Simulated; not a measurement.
# Bi: one candidate of a structure search, part 4 of 4

Where does this trial cell of Bi go when cell and atoms are let free, and does the end survive a random kick?

DFT PBE, scalar-relativistic, plane waves, PAW. The steps go on from the part before.

**8. Coarse relaxation, continued (after the kick)**

The end of the coarse run is made exact in the group found at a tolerance of 0.06 Å and reduced to its primitive cell.

The input, input.yaml:

```yaml
crystal:
  lattice:
    - [9.345060331, 0.0, 0.0]
    - [0.0, 3.2146740427, 0.0]
    - [-0.1785242332, 0.0, 14.2684133869]
  atoms:
    - { symbol: Bi, position: [0.5606452852, 0.0, 0.1062377299] }
    - { symbol: Bi, position: [0.556219428, 0.0, 0.6074833349] }
    - { symbol: Bi, position: [0.7682504138, 0.0, 0.3154988999] }
    - { symbol: Bi, position: [0.7631969792, 0.0, 0.8147916162] }
    - { symbol: Bi, position: [0.2368030208, 0.0, 0.1852083838] }
    - { symbol: Bi, position: [0.2317495862, 0.0, 0.6845011001] }
    - { symbol: Bi, position: [0.0848041881, 0.0, 0.8998818025] }
    - { symbol: Bi, position: [0.0897594315, 0.0, 0.4014540219] }
    - { symbol: Bi, position: [0.4393547148, 0.0, 0.8937622701] }
    - { symbol: Bi, position: [0.443780572, 0.0, 0.3925166651] }
    - { symbol: Bi, position: [0.9151958119, 0.0, 0.1001181975] }
    - { symbol: Bi, position: [0.9102405685, 0.0, 0.5985459781] }
basis:
  ecutwfc: 420
kpoints:
  mp_grid: { grid: [2, 6, 2] }
hamiltonian:
  xc: pbe
scf:
  occupations: { method: gaussian, width: 0.1 }
  lower_state_search: "off"
output:
  forces: true
  stress: true
  eigenvalues: true
relax:
  adjacent_minimum: "off"
  f_tol: 0.04
  max_steps: 70
  cell: { stress_tol: 0.4 }
```

On the command line:

```sh
$ dft run input.yaml --threads 4 --pin off --max-ram 8192MiB --backend cpu --events-out ev --progress --plain --runs-dir out
```

The program printed:

```text
Warning: RAYON_NUM_THREADS=4 ignored (pool sized by the plan → 4); use --threads N
Engine: dft, aarch64-unknown-linux-gnu
Pseudopotentials: kind: paw
Pseudopotential: Bi, paw, valence charge 15, recommended cutoff 420 eV (normal), Bi.paw
Functional definition: PBE
  parameter kappa = 0.804
  parameter beta = 0.06672455060314922
  exchange = pbe_x(kappa = kappa, mu = beta*pi^2/3)
  correlation = pbe_c(beta = beta)
Crystal: 12 atoms, lattice volume = 428.642 Å³
Basis set: ecut = 420 eV, 8419 PW (Γ), exchange–correlation on 128×48×192 points (8 copies of the dense FFT grid, shifted against one another)
Bands: 108, of which v1, the nominal top of the filled ones, is band 90 counted from 1 (89 counted from 0)
Symmetry: 4 space group operations
Space group: P2/m (ITA 10), of the structure as read, at distance tolerance 7.5e-5 Å
k-points: 16 of 24
Non-local potential: Bi, projectors of the file, l = 0: 2, l = 1: 2, l = 2: 2, l = 3: 2
PAW form: soft (Blöchl's): semilocal exchange-correlation on the pseudo side does not see the compensation charge
PAW one-centre angular grid: Bi, 590 points (default); XC on 64 Gauss nodes
Initial density: superposition of atomic densities (neutral atoms: chi_scale 0, normalization atom), corrected by the library's trained network
Initial wavefunctions: pseudopotential atomic-orbital guess
Functional: x = pbe(κ = 0.804, μ = 0.2195149727645171), c = pbe(β = 0.06672455060314922)
SCF iter   1: F=—  HF=-148758.084684 eV  |F-HF|=—  |Δ(HF+E_count)|=         —  Δρ=2.27e-3  dr2=3.96e-2  ethr=1.77e-3  ⟨swp⟩=6.4  Hψ=7223  notcnv=0  defer=8
preconditioner: auto → LDOS  [metal: Δε(μ)=0.027 eV  Ē_g=19.541 eV  σ=0.100 eV  W_gap=0.15  n_scr=94 (ndim 8)  ℏωp=24.1 eV  f_vac=0.010  D(μ)=4.46/eV (n_scr^D=18)  β→1.0]
SCF iter   2: F=—  HF=-148758.071616 eV  |F-HF|=—  |Δ(HF+E_count)|=   1.31e-2  Δρ=8.32e-4  dr2=4.32e-3  ethr=2.20e-5  ⟨swp⟩=2.2  Hψ=3452  notcnv=0  defer=12
SCF iter   3: F=—  HF=-148758.070800 eV  |F-HF|=—  |Δ(HF+E_count)|=   8.17e-4  Δρ=3.36e-4  dr2=8.50e-4  ethr=2.40e-6  ⟨swp⟩=2.0  Hψ=2996  notcnv=0  defer=12
SCF iter   4: F=—  HF=-148758.070563 eV  |F-HF|=—  |Δ(HF+E_count)|=   2.37e-4  Δρ=6.32e-5  dr2=1.60e-5  ethr=4.72e-7  ⟨swp⟩=2.0  Hψ=2976  notcnv=0  defer=12
SCF iter   5: F=—  HF=-148758.070970 eV  |F-HF|=—  |Δ(HF+E_count)|=   4.08e-4  Δρ=2.29e-5  dr2=3.16e-6  ethr=8.87e-9  ⟨swp⟩=2.0  Hψ=2998  notcnv=0  defer=12
SCF iter   6: F=-148758.070970 eV  HF=-148758.070970 eV  |F-HF|=4.05e-8  |Δ(HF+E_count)|=   3.75e-7  Δρ=5.25e-6  dr2=7.97e-8  ethr=5.56e-11  ⟨swp⟩=9.7  Hψ=10383  notcnv=0
SCF 1 converged in 6 iterations: F = -148758.070970 eV  dr2 = 7.97e-8
relax step   1: F+E_penalty+E_count = -148758.07096982 eV  Δ(F+E_penalty+E_count) = +0.000e0 eV  max|allowed force component| = 7.594e-2 eV/Å  Δτ_max = 0.0000 Å  P = +0.264 GPa  Ω = 428.642 Å³  (6 SCF iters, dr2 threshold 1.00e-7 eV, accepted)
[... from here on, the SCF cycles and remarks between the steps are left out ...]
relax step   2: F+E_penalty+E_count = -148758.10533651 eV  Δ(F+E_penalty+E_count) = -3.437e-2 eV  max|allowed force component| = 5.895e-2 eV/Å  Δτ_max = 0.0232 Å  P = -0.267 GPa  Ω = 430.830 Å³  energy of the carried Pulay correction = -3.921e-4 eV  (6 SCF iters, dr2 threshold 1.20e-6 eV, accepted)
relax step   3: F+E_penalty+E_count = -148758.12693559 eV  Δ(F+E_penalty+E_count) = -2.160e-2 eV  max|allowed force component| = 5.079e-2 eV/Å  Δτ_max = 0.0881 Å  P = -0.181 GPa  Ω = 426.093 Å³  energy of the carried Pulay correction = +4.593e-4 eV  (8 SCF iters, dr2 threshold 2.17e-7 eV, accepted)
relax step   4: F+E_penalty+E_count = -148758.14616989 eV  Δ(F+E_penalty+E_count) = -1.923e-2 eV  max|allowed force component| = 8.704e-2 eV/Å  Δτ_max = 0.0833 Å  P = +0.010 GPa  Ω = 422.741 Å³  energy of the carried Pulay correction = +1.068e-3 eV  (6 SCF iters, dr2 threshold 5.89e-7 eV, accepted)
relax step   5: F+E_penalty+E_count = -148758.19751050 eV  Δ(F+E_penalty+E_count) = -5.134e-2 eV  max|allowed force component| = 1.336e-1 eV/Å  Δτ_max = 0.0827 Å  P = +0.091 GPa  Ω = 419.688 Å³  energy of the carried Pulay correction = +1.626e-3 eV  (7 SCF iters, dr2 threshold 4.74e-7 eV, accepted)
relax step   6: F+E_penalty+E_count = -148758.26091239 eV  Δ(F+E_penalty+E_count) = -6.340e-2 eV  max|allowed force component| = 1.539e-1 eV/Å  Δτ_max = 0.0762 Å  P = +0.036 GPa  Ω = 419.151 Å³  energy of the carried Pulay correction = +1.724e-3 eV  (7 SCF iters, dr2 threshold 1.12e-6 eV, accepted)
relax step   7: F+E_penalty+E_count = -148758.36636677 eV  Δ(F+E_penalty+E_count) = -1.055e-1 eV  max|allowed force component| = 1.835e-1 eV/Å  Δτ_max = 0.1949 Å  P = +0.093 GPa  Ω = 418.186 Å³  energy of the carried Pulay correction = +1.902e-3 eV  (7 SCF iters, dr2 threshold 1.20e-6 eV, accepted)
relax step   8: F+E_penalty+E_count = -148758.33574035 eV  Δ(F+E_penalty+E_count) = +3.063e-2 eV  max|allowed force component| = 3.019e-1 eV/Å  Δτ_max = 0.1915 Å  P = -0.055 GPa  Ω = 422.187 Å³  energy of the carried Pulay correction = +1.169e-3 eV  (7 SCF iters, dr2 threshold 1.20e-6 eV, rejected (line search))
relax step   9: F+E_penalty+E_count = -148758.43589520 eV  Δ(F+E_penalty+E_count) = -6.953e-2 eV  max|allowed force component| = 1.422e-1 eV/Å  Δτ_max = 0.0933 Å  P = +0.111 GPa  Ω = 418.374 Å³  energy of the carried Pulay correction = +1.867e-3 eV  (9 SCF iters, accepted)
relax step  10: F+E_penalty+E_count = -148758.48817514 eV  Δ(F+E_penalty+E_count) = -5.228e-2 eV  max|allowed force component| = 8.983e-2 eV/Å  Δτ_max = 0.0974 Å  P = +0.079 GPa  Ω = 419.267 Å³  energy of the carried Pulay correction = +1.703e-3 eV  (6 SCF iters, dr2 threshold 1.20e-6 eV, accepted)
relax step  11: F+E_penalty+E_count = -148758.55686532 eV  Δ(F+E_penalty+E_count) = -6.869e-2 eV  max|allowed force component| = 1.171e-1 eV/Å  Δτ_max = 0.1463 Å  P = +0.034 GPa  Ω = 420.467 Å³  energy of the carried Pulay correction = +1.483e-3 eV  (6 SCF iters, dr2 threshold 5.04e-7 eV, accepted)
relax step  12: F+E_penalty+E_count = -148758.66728227 eV  Δ(F+E_penalty+E_count) = -1.104e-1 eV  max|allowed force component| = 1.123e-1 eV/Å  Δτ_max = 0.1982 Å  P = -0.023 GPa  Ω = 422.138 Å³  energy of the carried Pulay correction = +1.178e-3 eV  (7 SCF iters, dr2 threshold 8.57e-7 eV, accepted)
relax step  13: F+E_penalty+E_count = -148758.74272609 eV  Δ(F+E_penalty+E_count) = -7.544e-2 eV  max|allowed force component| = 1.051e-1 eV/Å  Δτ_max = 0.1914 Å  P = -0.003 GPa  Ω = 423.070 Å³  energy of the carried Pulay correction = +1.008e-3 eV  (7 SCF iters, dr2 threshold 7.88e-7 eV, accepted)
relax step  14: F+E_penalty+E_count = -148758.75236985 eV  Δ(F+E_penalty+E_count) = -9.644e-3 eV  max|allowed force component| = 4.014e-2 eV/Å  Δτ_max = 0.1271 Å  P = +0.019 GPa  Ω = 422.774 Å³  energy of the carried Pulay correction = +1.062e-3 eV  (6 SCF iters, dr2 threshold 6.90e-7 eV, accepted)
relax step  15: F+E_penalty+E_count = -148758.75680425 eV  Δ(F+E_penalty+E_count) = -4.434e-3 eV  max|allowed force component| = 3.305e-2 eV/Å  Δτ_max = 0.0469 Å  P = +0.000 GPa  Ω = 423.090 Å³  energy of the carried Pulay correction = +1.004e-3 eV  (6 SCF iters, dr2 threshold 1.01e-7 eV, accepted)
relax step  16: F+E_penalty+E_count = -148758.75569839 eV  Δ(F+E_penalty+E_count) = +1.106e-3 eV  max|allowed force component| = 3.304e-2 eV/Å  Δτ_max = 0.0000 Å  P = -0.004 GPa  Ω = 423.090 Å³  stress off target by 1.51e-1 GPa  SCF on the basis re-selected at this cell (its energy is not comparable with the rows above)  (4 SCF iters)
basis re-selected at this cell: Δ(F+E_penalty+E_count) = +1.106e-3 eV, ΔP = -0.004 GPa vs the last step (what re-selecting the basis moved, of the pressure what is left beyond the Pulay correction that the steps carried, after the strain that the cell walked since its last selection, with what the two solves' SCF thresholds leave and, on support functions, any second-order correction that the steps lacked; it is no measure of the basis error at this ecutwfc). The dense FFT grid was sized anew with the basis: this SCF ran on 72×24×90 points, the steps before it on 64×24×96, so part of this shift can come from that change (see relax.cell in the input reference). This SCF's stress stands 1.51e-1 GPa from its target on what of the cell is left free (relax.cell.stress_tol is 4.00e-1 GPa) and its largest allowed force component is 3.30e-2 eV/Å (relax.f_tol is 4.00e-2 eV/Å): within both
SCF converged after 4 iterations
Free energy (F): -148758.755698 eV
Harris-Foulkes:  -148758.755698 eV  (|F-HF|=6.84e-9)
Internal energy: -148758.729494 eV  (E = F + TS)
E sigma→0 (E₀):  -148758.742596 eV
Entropy (-TS):   -0.026204 eV (-2.184 meV/atom)
Fermi energy:    9.657692 eV
--- Per-component energies (eV) ---
  E_band       = -1312.927975
  E_kinetic    = 3623.409316
  E_local      = -18537.295571  (includes V_loc(G=0)·N_el)
  E_nonlocal   = 6714.615556
  E_hartree    = 6023.284215
  E_xc         = -1812.006897
  E_vxc        = -1726.664857  (∫ρ·V_xc dr)
  E_paw        = -127958.518483  (= ΣΔE_a)
  E_vpaw       = -3433.558092  (= ΣTr[D̂ρ^β])
  E_aug_tail   = -0.005217  (compensation charges beyond the density's cutoff)
  E_ewald      = -16812.212413
  E_smearing   = -0.026204  (= −TS)
  E_closure    = -0.000000  (closes the sum)
  Σ components = -148758.755698   (vs F -148758.755698, Δ=0.00e0)
--- Forces (eV/Å), atoms counted from 1 ---
  atom   1  Bi     0.00876517    -0.00000000     0.00213668
  atom   2  Bi     0.01373512     0.00000000    -0.00073616
  atom   3  Bi    -0.01339929     0.00000000    -0.00077216
  atom   4  Bi     0.00786639    -0.00000000     0.00429666
  atom   5  Bi    -0.00786639     0.00000000    -0.00429666
  atom   6  Bi     0.01339929    -0.00000000     0.00077216
  atom   7  Bi     0.00831391    -0.00000000     0.00482740
  atom   8  Bi     0.03303500     0.00000000    -0.00249380
  atom   9  Bi    -0.00876517     0.00000000    -0.00213668
  atom  10  Bi    -0.01373512    -0.00000000     0.00073616
  atom  11  Bi    -0.00831391     0.00000000    -0.00482740
  atom  12  Bi    -0.03303500    -0.00000000     0.00249380
  max |Σ_I F_I| component: 0.00e0 eV/Å
--- Stress (GPa, compression-positive) ---
        0.030694       0.000000      -0.029849
        0.000000       0.105012       0.000000
       -0.029849       0.000000      -0.146354
  P = ⅓ Tr σ = -0.0035 GPa (-0.035 kbar)
--- Band table (eV; the first three rows and the last of 16) ---
  k-point 0: bands = ["-13.2700", "-13.2653", "-13.2652", "-13.2604", "-13.2180", "-13.2180", "-13.2079", "-13.1739", "-13.1739", "-13.1738", "-13.1736", "-13.1494", "-13.1491", "-13.1112", "-13.1109", "-13.0796", "-13.0791", "-13.0441", "-13.0438", "-13.0430", "-13.0430", "-13.0378", "-13.0364", "-13.0144", "-13.0075", "-13.0071", "-13.0025", "-13.0019", "-12.9999", "-12.9996", "-12.9988", "-12.9988", "-12.9978", "-12.9973", "-12.9965", "-12.9962", "-12.9907", "-12.9906", "-12.9756", "-12.9755", "-12.9742", "-12.9739", "-12.9693", "-12.9692", "-12.9688", "-12.9687", "-12.9628", "-12.9627", "-12.9626", "-12.9625", "-12.9405", "-12.9400", "-12.9374", "-12.9352", "-12.9350", "-12.9346", "-12.9345", "-12.9329", "-12.8929", "-12.8918", "-3.2641", "-2.6327", "-2.6316", "-2.0094", "-2.0035", "-1.7166", "-1.3888", "-1.3864", "-1.3790", "-1.3788", "-0.4811", "-0.4750", "4.9412", "6.2268", "6.2312", "6.4311", "6.4385", "7.0936", "7.1005", "7.1082", "7.1136", "7.7014", "7.7032", "8.0500", "8.0588", "9.0102", "9.0143", "9.0299", "9.0301", "12.1407", "13.0782", "13.0916", "13.4327", "13.4349", "13.7567", "13.7584", "13.7711", "13.7722", "13.8123", "13.8146", "14.4102", "14.4152", "14.6465", "14.6618", "15.1099", "15.1124", "15.1187", "15.1191"]
[... 3 lines left out ...]
--- Relaxed structure (15 steps of the walk, 14 accepted, 1 SCFs on fresh bases) ---
  F+E_penalty+E_count = -148758.75569839 eV   max|allowed force component| = 3.304e-2 eV/Å   (the final SCF, on the basis selected at the relaxed cell)
  cell:  # Å, volume = 423.0903 Å³
    - [9.715075631433125, 2.460648082874957e-17, 0.07387849192750388]
    - [8.464559071916859e-18, 3.236778094943184, -6.099690770526937e-17]
    - [-0.07279220681996733, -2.712064152690274e-16, 13.454143313069283]
  atoms:
    - { symbol: Bi, position: [0.5008964433402894, 2.770581876370851e-17, 0.12497907529567591] }
    - { symbol: Bi, position: [0.5006236534168815, 2.588257645550325e-17, 0.6249913648636539] }
    - { symbol: Bi, position: [0.8327239256188669, 8.786828886579859e-17, 0.3749365929350109] }
    - { symbol: Bi, position: [0.8322090050392723, 8.878633300784856e-17, 0.8748503117219385] }
    - { symbol: Bi, position: [0.16779099496072775, -8.878633300784856e-17, 0.12514968827806108] }
    - { symbol: Bi, position: [0.16727607438113315, -8.786828886579862e-17, 0.6250634070649886] }
    - { symbol: Bi, position: [0.16552451563353596, -3.680096861328254e-17, 0.8749881269310114] }
    - { symbol: Bi, position: [0.16535316885577678, -3.8945718196768245e-17, 0.37510955026993303] }
    - { symbol: Bi, position: [0.4991035566597106, -2.770581876370849e-17, 0.8750209247043241] }
    - { symbol: Bi, position: [0.49937634658311847, -2.5882576455503233e-17, 0.375008635136346] }
    - { symbol: Bi, position: [0.8344754843664643, 3.680096861328258e-17, 0.12501187306898862] }
    - { symbol: Bi, position: [0.8346468311442233, 3.8945718196768264e-17, 0.6248904497300668] }
```

Run time: 4.3 min. Hardware: 4 threads of Arm Neoverse V1, shared host; peak memory 1.5 GiB.

Relaxation path:

```
step  E - E(step 1) (eV/cell)  largest force component (eV/Å)  pressure (GPa)  volume (Å³)
   1                   0.0000                          0.0759            0.26       428.64
   2                  -0.0344                          0.0590           -0.27       430.83
   3                  -0.0560                          0.0508           -0.18       426.09
   4                  -0.0752                          0.0870            0.01       422.74
   5                  -0.1265                          0.1336            0.09       419.69
   6                  -0.1899                          0.1539            0.04       419.15
   7                  -0.2954                          0.1835            0.09       418.19
   8                  -0.2648                          0.3019           -0.06       422.19
   9                  -0.3649                          0.1422            0.11       418.37
  10                  -0.4172                          0.0898            0.08       419.27
  11                  -0.4859                          0.1171            0.03       420.47
  12                  -0.5963                          0.1123           -0.02       422.14
  13                  -0.6718                          0.1051            0.00       423.07
  14                  -0.6814                          0.0401            0.02       422.77
  15                  -0.6858                          0.0330            0.00       423.09
  16                  -0.6847                          0.0330            0.00       423.09
```

Step 1 is the start. Step 16 repeats the geometry before it on a plane-wave basis chosen anew for that cell, so its energy need not be comparable with the rows above. Step 8 was tried and not accepted.

|  | before | after | change |
| --- | --- | --- | --- |
| a (Å) | 9.345 | 9.715 | +4.0 % |
| b (Å) | 3.215 | 3.237 | +0.7 % |
| c (Å) | 14.270 | 13.454 | -5.7 % |
| β (°) | 90.72 | 89.87 | -0.9 % |
| volume (Å³/atom) | 35.72 | 35.26 | -1.3 % |
| shortest distance (Å) | 3.215 | 3.232 | +0.5 % |
| space group (0.01 Å) | P2/m | P2/m | same |

The run keeps the 4 symmetry operations of the start, so it could not have lowered the symmetry.

**9. Relaxation on the finer mesh (after the kick)**

The end of the coarse run is made exact in the group found at a tolerance of 0.06 Å and reduced to its primitive cell, now 1 atoms.

The input, input.yaml:

```yaml
crystal:
  lattice:
    - [3.2376151362, 0.0, 0.0]
    - [0.0, 3.2376151362, 0.0]
    - [0.0, 0.0, 3.3635850572]
  atoms:
    - { symbol: Bi, position: [0.0, 0.0, 0.5] }
basis:
  ecutwfc: 420
kpoints:
  mp_grid: { grid: [18, 18, 16] }
hamiltonian:
  xc: pbe
scf:
  occupations: { method: gaussian, width: 0.1 }
output:
  forces: true
  stress: true
  eigenvalues: true
relax:
  adjacent_minimum: "off"
  f_tol: 0.01
  max_steps: 80
  cell: { stress_tol: 0.05 }
```

On the command line:

```sh
$ dft run input.yaml --threads 4 --pin off --max-ram 8192MiB --backend cpu --events-out ev --progress --plain --runs-dir out
```

The program printed (excerpt; [...] marks lines left out):

```text
Warning: RAYON_NUM_THREADS=4 ignored (pool sized by the plan → 4); use --threads N
[...]
[... 3 set-up lines as earlier in the session ...]
[...]
Crystal: 1 atoms, lattice volume = 35.258 Å³
Basis set: ecut = 420 eV, 707 PW (Γ), exchange–correlation on 48×48×48 points (8 copies of the dense FFT grid, shifted against one another)
[...]
--- Relaxed structure (3 steps of the walk, 3 accepted, 1 SCFs on fresh bases) ---
  F+E_penalty+E_count = -12396.50823835 eV   max|allowed force component| = 0.000e0 eV/Å   (the final SCF, on the basis selected at the relaxed cell)
  cell:  # Å, volume = 35.1412 Å³
    - [3.2717447552083345, 0.0, 0.0]
    - [0.0, 3.2717447552083345, 0.0]
    - [0.0, 0.0, 3.2828965817815283]
  atoms:
    - { symbol: Bi, position: [0.0, 0.0, 0.49999999999999994] }
```

Run time: 14 s. Hardware: 4 threads of Arm Neoverse V1, shared host; peak memory 0.51 GiB.

The steps of the relaxation:

| step | E - E(step 1) (eV/cell) | largest force component (eV/Å) | pressure (GPa) | volume (Å³) |
| --- | --- | --- | --- | --- |
| 1 | 0.0000 | 0.0000 | 0.02 | 35.26 |
| 2 | -0.0096 | 0.0000 | -0.07 | 35.21 |
| 3 | -0.0096 | 0.0000 | 0.02 | 35.14 |
| 4 | -0.0096 | 0.0000 | 0.02 | 35.14 |

Step 1 is the start. Step 4 repeats the geometry before it on a plane-wave basis chosen anew for that cell, so its energy need not be comparable with the rows above.

|  | before | after | change |
| --- | --- | --- | --- |
| a (Å) | 3.238 | 3.272 | +1.1 % |
| b (Å) | 3.238 | 3.272 | +1.1 % |
| c (Å) | 3.364 | 3.283 | -2.4 % |
| volume (Å³/atom) | 35.26 | 35.14 | -0.3 % |
| shortest distance (Å) | 3.238 | 3.272 | +1.1 % |
| space group (0.01 Å) | P4/mmm | P4/mmm | same |

The run keeps the 16 symmetry operations of the start, so it could not have lowered the symmetry.

**10. Outcome**

This closing draws on all 4 parts.

| quantity | value |
| --- | --- |
| symmetry at the first end (tolerance 0.05 Å) | space group P4/mbm (No. 127) |
| conventional cell | a = 8.314 Å, b = 8.314 Å, c = 3.300 Å, α = 90.00°, β = 90.00°, γ = 90.00° |
| volume | 38.02 Å³/atom |
| energy over the standard state | +0.10 eV/atom |
| gap on the mesh | none (metal) |
| after the kick | space group Pm-3m (No. 221), 35.14 Å³/atom, gap on the mesh none (metal) |
| energy gained by the kick | 56 meV/atom |

In words: The space group P4/mbm (No. 127) is kept, at nearly the size of the first guess. It lies above the element's standard state, so it is metastable at best. The first end is not the local ground state: the kicked cell settles 56 meV/atom lower. Spin-orbit coupling is left out for Bi.
